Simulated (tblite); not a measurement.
# Si2H3OF (SMILES F[Si]O[SiH3]): GFN2-xTB

We compute a geometry optimisation of Si2H3OF. The job is set up through a Python script.

Program for the calculation: tblite 0.8.0.

25 further runs of the same task are left out: 25 set aside as unsound or not needed.

## Step 1: The system as given

Si2H3OF: 7 atoms, total charge 0, spin state singlet. SMILES: `F[Si]O[SiH3]`. Geometry: relaxed at PBE0-D4/def2-TZVP. This is one conformer, not always the lowest. The run starts from this shape.

Bond lengths: F1–Si2 1.617 Å, Si2–O3 1.630 Å, O3–Si4 1.657 Å, Si4–H5 1.482 Å, Si4–H6 1.483 Å, Si4–H7 1.483 Å. Angles: F1–Si2–O3 101.9°, Si2–O3–Si4 146.4°, O3–Si4–H5 107.7°, O3–Si4–H6 109.7°, O3–Si4–H7 109.7°, H5–Si4–H6 109.9°, H5–Si4–H7 109.9°, H6–Si4–H7 109.9°.

## Step 2: A geometry optimisation at GFN2-xTB

Contents of molecule.xyz:

```xyz
7

F      0.639300    -1.829500     1.608700
Si    -0.428700    -2.165500     0.441500
O     -0.538300    -0.736500    -0.334600
Si    -0.025600     0.837100    -0.406700
H     -0.705100     1.480700    -1.555500
H     -0.385700     1.537800     0.850000
H      1.444000     0.875800    -0.603300
```

Contents of script.py:

```python
import json
import numpy as np
from tblite.interface import Calculator
from tblite.interface import symbols_to_numbers
from scipy.optimize import minimize

symbols = list(map(str, np.loadtxt("molecule.xyz", skiprows=2, usecols=0, dtype=str, ndmin=1)))
numbers = np.array(symbols_to_numbers(symbols))
positions = np.loadtxt("molecule.xyz", skiprows=2, usecols=(1, 2, 3), ndmin=2) / 0.529177210903

tb = Calculator("GFN2-xTB", numbers, positions, charge=0, uhf=0)
tb.set("verbosity", 0)
tb.set("accuracy", 0.01)
last, frames, energies, grads = [None], [], [], []

def fun(x):
    tb.update(x.reshape(-1, 3))
    last[0] = tb.singlepoint(last[0])
    return float(last[0].get('energy')), last[0].get('gradient').ravel()

def show(x):
    e, g = fun(x)
    frames.append(x.reshape(-1, 3).tolist())
    energies.append(e)
    grads.append(g.reshape(-1, 3).tolist())
    print(f"{len(energies) - 1:4d} {e:16.9f} {np.abs(g).max():12.3e} {np.linalg.norm(g):12.3e}")

print("step      energy/Eh       max grad     grad norm")
show(positions.ravel())
opt = minimize(fun, positions.ravel(), jac=True, method="BFGS", callback=show, options={"gtol": 3e-05, "maxiter": 500})
print("converged:", opt.success, "-", opt.message)
fun(opt.x)
sp = last[0]
final = opt.x.reshape(-1, 3)
print("final geometry (angstrom)")
for s, p in zip(symbols, final * 0.529177210903):
    print(f"{s:<2} {p[0]:12.6f} {p[1]:12.6f} {p[2]:12.6f}")
print(f"E(total): {sp.get('energy') * 2625.4996:.8f} kJ/mol")
eps = np.atleast_2d(sp.get("orbital-energies")) * 27.211386
occ = np.atleast_2d(sp.get("orbital-occupations"))
filled = occ.sum(axis=0) if eps.shape[0] == 1 else occ[0]
homo = np.nonzero(filled > 0.5)[0].max()
print(f"HOMO {eps[0, homo]:.4f} eV")
if homo + 1 < eps.shape[1]:
    print(f"LUMO {eps[0, homo + 1]:.4f} eV, gap {eps[0, homo + 1] - eps[0, homo]:.4f} eV")
mu = sp.get("dipole") * 2.541746
print(f"dipole: {np.linalg.norm(mu):.4f} D, components " + " ".join(f"{c:.4f}" for c in mu))
q = sp.get("charges")
print("Charges:", " ".join(f"{s}{i + 1}={c:+.4f}" for i, (s, c) in enumerate(zip(symbols, q))))
out = {k: np.asarray(sp.get(k)).tolist() for k in ("energy", "gradient", "charges", "dipole", "orbital-energies", "orbital-occupations")}
out.update(symbols=symbols, positions=(positions * 0.529177210903).tolist(), final=final.tolist(), frames=frames, step_energies=energies, grads=grads, success=bool(opt.success))
json.dump(out, open("results.json", "w"))
```

Started as:

```
$ python script.py
```

Output:

```text
step      energy/Eh       max grad     grad norm
   0    -13.915929114    1.151e-02    2.564e-02
   1    -13.916502979    7.409e-03    1.969e-02
   2    -13.917339957    5.289e-03    1.198e-02
   3    -13.917699971    5.341e-03    1.110e-02
   4    -13.917835496    4.368e-03    1.010e-02
   5    -13.918036691    4.176e-03    7.950e-03
   6    -13.918176419    4.149e-03    8.192e-03
   7    -13.918268282    3.298e-03    8.144e-03
   8    -13.918388524    2.915e-03    5.795e-03
   9    -13.918428256    1.352e-03    3.274e-03
  10    -13.918443091    1.280e-03    2.538e-03
  11    -13.918454604    1.142e-03    2.754e-03
  12    -13.918472359    1.407e-03    3.189e-03
  13    -13.918493496    1.577e-03    3.110e-03
  14    -13.918507243    1.063e-03    2.269e-03
  15    -13.918514783    8.513e-04    1.800e-03
  16    -13.918520462    8.709e-04    1.999e-03
  17    -13.918529679    1.184e-03    2.494e-03
  18    -13.918544095    1.402e-03    2.906e-03
  19    -13.918560616    1.335e-03    2.566e-03
  20    -13.918568405    8.434e-04    1.584e-03
  21    -13.918571854    7.567e-04    1.061e-03
  22    -13.918573673    7.769e-04    1.144e-03
  23    -13.918576741    7.626e-04    1.454e-03
  24    -13.918582013    7.056e-04    1.905e-03
  25    -13.918590826    8.422e-04    2.404e-03
  26    -13.918603964    9.765e-04    2.738e-03
  27    -13.918614936    9.567e-04    2.304e-03
  28    -13.918621488    5.761e-04    1.424e-03
  29    -13.918624715    5.186e-04    1.075e-03
  30    -13.918626665    5.070e-04    1.179e-03
  31    -13.918629821    6.540e-04    1.390e-03
  32    -13.918634647    7.337e-04    1.531e-03
  33    -13.918639371    6.321e-04    1.217e-03
  34    -13.918641271    3.092e-04    5.715e-04
  35    -13.918641680    6.207e-05    1.266e-04
  36    -13.918641707    1.636e-05    3.103e-05
converged: True - Optimization terminated successfully.
final geometry (angstrom)
F      0.605632    -1.909970     1.602516
Si    -0.465129    -2.141553     0.386378
O     -0.451383    -0.667476    -0.257894
Si     0.001404     0.889384    -0.396822
H     -0.755213     1.347696    -1.558403
H     -0.381841     1.570458     0.838057
H      1.446429     0.911362    -0.613731
E(total): -36543.38823447 kJ/mol
HOMO -10.3674 eV
LUMO -6.6381 eV, gap 3.7293 eV
dipole: 0.9501 D, components -0.3015 0.6236 -0.6503
Charges: F1=-0.2896 Si2=+0.5107 O3=-0.4391 Si4=+0.5259 H5=-0.1084 H6=-0.0998 H7=-0.0997
```

Wall time 0.84 s (1 thread of Intel Xeon at 2.70GHz, shared host).

Step by step:

| step | energy from the first frame kept (eV) | largest force (eV/Å) |
| --- | --- | --- |
| 0 | 0.0000 | 0.7468 |
| 2 | -0.0384 | 0.3330 |
| 4 | -0.0519 | 0.2968 |
| 6 | -0.0612 | 0.2155 |
| 8 | -0.0669 | 0.1914 |
| 10 | -0.0684 | 0.0742 |
| 12 | -0.0692 | 0.1098 |
| 14 | -0.0702 | 0.0744 |
| 16 | -0.0705 | 0.0663 |
| 18 | -0.0712 | 0.1029 |
| 20 | -0.0718 | 0.0589 |
| 22 | -0.0720 | 0.0417 |
| 24 | -0.0722 | 0.0519 |
| 26 | -0.0728 | 0.0810 |
| 28 | -0.0733 | 0.0343 |
| 30 | -0.0734 | 0.0364 |
| 32 | -0.0736 | 0.0601 |
| 34 | -0.0738 | 0.0209 |
| 36 | -0.0738 | 0.0011 |

After the run. Bond lengths: F1–Si2 1.637 Å, Si2–O3 1.609 Å, O3–Si4 1.627 Å, Si4–H5 1.460 Å, Si4–H6 1.461 Å, Si4–H7 1.461 Å. Angles: F1–Si2–O3 99.3°, Si2–O3–Si4 155.9°, O3–Si4–H5 102.9°, O3–Si4–H6 107.5°, O3–Si4–H7 107.6°, H5–Si4–H6 113.0°, H5–Si4–H7 112.9°, H6–Si4–H7 112.2°.

## Step 3: Summary of results

Level: GFN2-xTB.

| quantity | value |
| --- | --- |
| total energy at the end | -13.91864 Eh |
| dipole moment | 0.95 D |
| HOMO energy | -10.37 eV |
| LUMO energy | -6.64 eV |
| HOMO–LUMO gap | 3.73 eV |

What this shows: At the final geometry: Bond lengths: F1–Si2 1.637 Å, Si2–O3 1.609 Å, O3–Si4 1.627 Å, Si4–H5 1.460 Å, Si4–H6 1.461 Å, Si4–H7 1.461 Å. Angles: F1–Si2–O3 99.3°, Si2–O3–Si4 155.9°, O3–Si4–H5 102.9°, O3–Si4–H6 107.5°, O3–Si4–H7 107.6°, H5–Si4–H6 113.0°, H5–Si4–H7 112.9°, H6–Si4–H7 112.2°. The optimisation took 36 steps and changed the energy by -0.074 eV.
